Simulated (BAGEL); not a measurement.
**CH5AlFN (SMILES C[NH][AlH][F]) at B3LYP/6-31G(d) (density fitting with qzvpp-jkfit, spherical functions)**

Aim: the energy change on altering one bond length of CH5AlFN at B3LYP/6-31G* (density fitting with qzvpp-jkfit, spherical functions), from 2 runs. 

The results are computed with BAGEL 1.2.2.

1 further run of the same task is left out (set aside as unsound or not needed).

## (1) The system as given

The species is CH5AlFN (9 atoms), meant as a singlet with charge 0. As SMILES, `C[NH][AlH][F]`. The coordinates come from a PBE0-D4/def2-TZVP relaxation. This is one conformer, not always the lowest.

Bond lengths: C1–N2 1.448 Å, N2–Al3 1.758 Å, Al3–F4 1.652 Å, C1–H5 1.096 Å, C1–H6 1.093 Å, C1–H7 1.096 Å, N2–H8 1.009 Å, Al3–H9 1.571 Å. Some angles: C1–N2–Al3 127.2°, N2–Al3–F4 117.9°, C1–N2–H8 112.3°, Al3–N2–H8 120.5°, N2–C1–H5 112.3°, N2–C1–H6 110.0°, N2–C1–H7 112.3°, N2–Al3–H9 122.1°, F4–Al3–H9 120.1°, H5–C1–H6 107.1°.

## (2) The energy at B3LYP/6-31G(d) (density fitting with qzvpp-jkfit, spherical functions)

The input, dft.json:

```json
{ "bagel": [

{
  "title": "molecule",
  "basis": "6-31gs.json",
  "df_basis": "qzvpp-jkfit",
  "angstrom": true,
  "geometry": [
    { "atom": "C", "xyz": [   -0.498500,    0.834500,   -0.836100 ] },
    { "atom": "N", "xyz": [   -0.009500,   -0.442400,   -0.359300 ] },
    { "atom": "Al", "xyz": [    0.650300,   -0.801700,    1.230200 ] },
    { "atom": "F", "xyz": [    1.143100,   -2.349500,    1.529300 ] },
    { "atom": "H", "xyz": [   -1.557500,    0.796500,   -1.116400 ] },
    { "atom": "H", "xyz": [   -0.401400,    1.589000,   -0.050800 ] },
    { "atom": "H", "xyz": [    0.064700,    1.198400,   -1.703100 ] },
    { "atom": "H", "xyz": [   -0.081000,   -1.165900,   -1.058800 ] },
    { "atom": "H", "xyz": [    0.778300,    0.294800,    2.347800 ] }
  ]
},
{ "title": "ks", "xc_func": "b3lyp" },
{ "title": "print", "file": "orbitals.molden", "orbitals": true }

]}
```

The basis set 6-31G* is read from a file made from the Basis Set Exchange's data (not shown).

Started as:

```sh
$ BAGEL_NUM_THREADS=1 BAGEL dft.json > dft.out
```

Output:

```text
* using 1 threads per process

  ===============================================================
  ===============================================================

  *** Geometry ***

  { "atom" : "C", "xyz" : [     -0.942028,      1.576976,     -1.580000 ] },
  { "atom" : "N", "xyz" : [     -0.017952,     -0.836015,     -0.678979 ] },
  { "atom" : "Al", "xyz" : [      1.228889,     -1.514993,      2.324741 ] },
  { "atom" : "F", "xyz" : [      2.160146,     -4.439912,      2.889958 ] },
  { "atom" : "H", "xyz" : [     -2.943248,      1.505167,     -2.109690 ] },
  { "atom" : "H", "xyz" : [     -0.758536,      3.002775,     -0.095998 ] },
  { "atom" : "H", "xyz" : [      0.122265,      2.264648,     -3.218393 ] },
  { "atom" : "H", "xyz" : [     -0.153068,     -2.203232,     -2.000842 ] },
  { "atom" : "H", "xyz" : [      1.470774,      0.557091,      4.436699 ] },

  Number of auxiliary basis functions:      447

  Since a DF basis is specified, we compute 2- and 3-index integrals:
    o Being stored without compression. Storage requirement is 0.018 GB

  Number of basis functions:       70
  Number of electrons      :       40

    * METHOD: MOLECULE                             0.18

  *** Kohn-Sham DFT ***

    * Removing 15937 points whose weight is below 1.00e-10
    * Grid points: 118217

  === Nuclear Repulsion ===
   155.7231242764

       - DIIS with orbital gradients will be used.

  === KS iteration (b3lyp / 6-31gs.json) ===
      0       -408.34024850          0.13766564           0.33
      1       -369.74106923          0.16991877           0.31
      2       -349.10955097          0.18332644           0.31
      3       -397.79592907          0.21685222           0.32
      4       -427.87377888          0.14288597           0.32
      5       -437.21823554          0.05285150           0.32
      6       -436.24392705          0.06996891           0.32
      7       -428.29404598          0.12788005           0.32
      8       -438.19104200          0.01088738           0.32
      9       -438.19894179          0.01005648           0.32
     10       -438.23051882          0.00120732           0.32
     11       -438.23087379          0.00065508           0.31
     12       -438.23101556          0.00003393           0.32
     13       -438.23101593          0.00001875           0.31
     14       -438.23101607          0.00000363           0.31
     15       -438.23101608          0.00000140           0.31
     16       -438.23101608          0.00000050           0.31
     17       -438.23101608          0.00000025           0.31
     18       -438.23101608          0.00000004           0.31
     19       -438.23101608          0.00000001           0.31
    * SCF iteration converged.

    * Permanent dipole moment:
           (    0.330713,    -0.473260,     0.592554) a.u.

    * METHOD: KS                                   6.82

    * METHOD: PRINT                                0.01

  ===============================================================
```

Run time: 7.2 s. Hardware: 1 thread of Arm Neoverse V2, shared host; peak memory 0.4 GiB.

## (3) The distorted shape

The input, input.json:

```json
{ "bagel" : [

{
  "title" : "molecule",
  "basis" : "6-31gs.json",
  "df_basis" : "qzvpp-jkfit",
  "angstrom" : true,
  "geometry" : [
    { "atom" : "C", "xyz" : [   -0.572416,    1.066656,   -0.880962 ] },
    { "atom" : "N", "xyz" : [   -0.083416,   -0.210244,   -0.404162 ] },
    { "atom" : "Al", "xyz" : [    0.576384,   -0.569544,    1.185338 ] },
    { "atom" : "F", "xyz" : [    1.143100,   -2.349500,    1.529300 ] },
    { "atom" : "H", "xyz" : [   -1.631416,    1.028656,   -1.161262 ] },
    { "atom" : "H", "xyz" : [   -0.475316,    1.821156,   -0.095662 ] },
    { "atom" : "H", "xyz" : [   -0.009216,    1.430556,   -1.747962 ] },
    { "atom" : "H", "xyz" : [   -0.154916,   -0.933744,   -1.103662 ] },
    { "atom" : "H", "xyz" : [    0.704384,    0.526956,    2.302938 ] }
  ]
},
{ "title" : "ks", "xc_func" : "b3lyp" },
{ "title" : "print", "file" : "orbitals.molden", "orbitals" : true }

]}
```

The basis set 6-31G* is read from a file made from the Basis Set Exchange's data (not shown).

Started as:

```sh
$ BAGEL_NUM_THREADS=1 BAGEL input.json > input.out
```

Output:

```text
* using 1 threads per process

  ===============================================================
  ===============================================================

  *** Geometry ***

  { "atom" : "C", "xyz" : [     -1.081709,      2.015688,     -1.664777 ] },
  { "atom" : "N", "xyz" : [     -0.157633,     -0.397304,     -0.763755 ] },
  { "atom" : "Al", "xyz" : [      1.089208,     -1.076282,      2.239964 ] },
  { "atom" : "F", "xyz" : [      2.160146,     -4.439912,      2.889958 ] },
  { "atom" : "H", "xyz" : [     -3.082929,      1.943878,     -2.194467 ] },
  { "atom" : "H", "xyz" : [     -0.898217,      3.441486,     -0.180775 ] },
  { "atom" : "H", "xyz" : [     -0.017416,      2.703359,     -3.303169 ] },
  { "atom" : "H", "xyz" : [     -0.292749,     -1.764520,     -2.085619 ] },
  { "atom" : "H", "xyz" : [      1.331093,      0.995803,      4.351922 ] },

  Number of auxiliary basis functions:      447

  Since a DF basis is specified, we compute 2- and 3-index integrals:
    o Being stored without compression. Storage requirement is 0.018 GB

  Number of basis functions:       70
  Number of electrons      :       40

    * METHOD: MOLECULE                             0.18

  *** Kohn-Sham DFT ***

    * Removing 15696 points whose weight is below 1.00e-10
    * Grid points: 118458

  === Nuclear Repulsion ===
   149.3915268059

       - DIIS with orbital gradients will be used.

  === KS iteration (b3lyp / 6-31gs.json) ===
      0       -409.51485229          0.13331043           0.32
      1       -370.63247537          0.16848644           0.31
      2       -347.73009163          0.17179366           0.31
      3       -383.50754409          0.21602376           0.31
      4       -424.77679768          0.13551897           0.31
      5       -436.99699003          0.05275207           0.30
      6       -437.65815929          0.03908902           0.31
      7       -438.12484883          0.01542835           0.31
      8       -438.19689480          0.00629327           0.31
      9       -438.20858315          0.00186092           0.31
     10       -438.20966139          0.00048420           0.32
     11       -438.20974429          0.00006080           0.31
     12       -438.20974537          0.00001999           0.31
     13       -438.20974551          0.00000453           0.31
     14       -438.20974552          0.00000158           0.31
     15       -438.20974552          0.00000063           0.31
     16       -438.20974552          0.00000026           0.32
     17       -438.20974552          0.00000007           0.31
     18       -438.20974552          0.00000002           0.31
     19       -438.20974552          0.00000000           0.31
    * SCF iteration converged.

    * Permanent dipole moment:
           (    0.461619,    -0.847433,     0.697672) a.u.

    * METHOD: KS                                   6.74

    * METHOD: PRINT                                0.01

  ===============================================================
```

It took 7.2 s on 1 thread of Arm Neoverse V2, shared host; peak memory 0.4 GiB.

## (4) What came out

Level: B3LYP/6-31G* (density fitting with qzvpp-jkfit, spherical functions).

| quantity | value |
| --- | --- |
| first shape: total energy | -438.23102 Eh |
| first shape: dipole moment | 2.10 D |
| first shape: HOMO energy | -6.55 eV |
| first shape: LUMO energy | -0.14 eV |
| first shape: HOMO–LUMO gap | 6.40 eV |
| distorted shape: total energy | -438.20975 Eh |
| distorted shape: dipole moment | 3.03 D |
| distorted shape: HOMO energy | -6.79 eV |
| distorted shape: LUMO energy | -0.49 eV |
| distorted shape: HOMO–LUMO gap | 6.30 eV |
| energy change with the Al3–F4 bond stretched from 1.652 to 1.899 Å | 0.579 eV |

With the Al3–F4 bond stretched from 1.652 to 1.899 Å the energy rises by 0.58 eV (55.8 kJ/mol). The first shape isn't relaxed at this level, so the change isn't measured from a minimum.
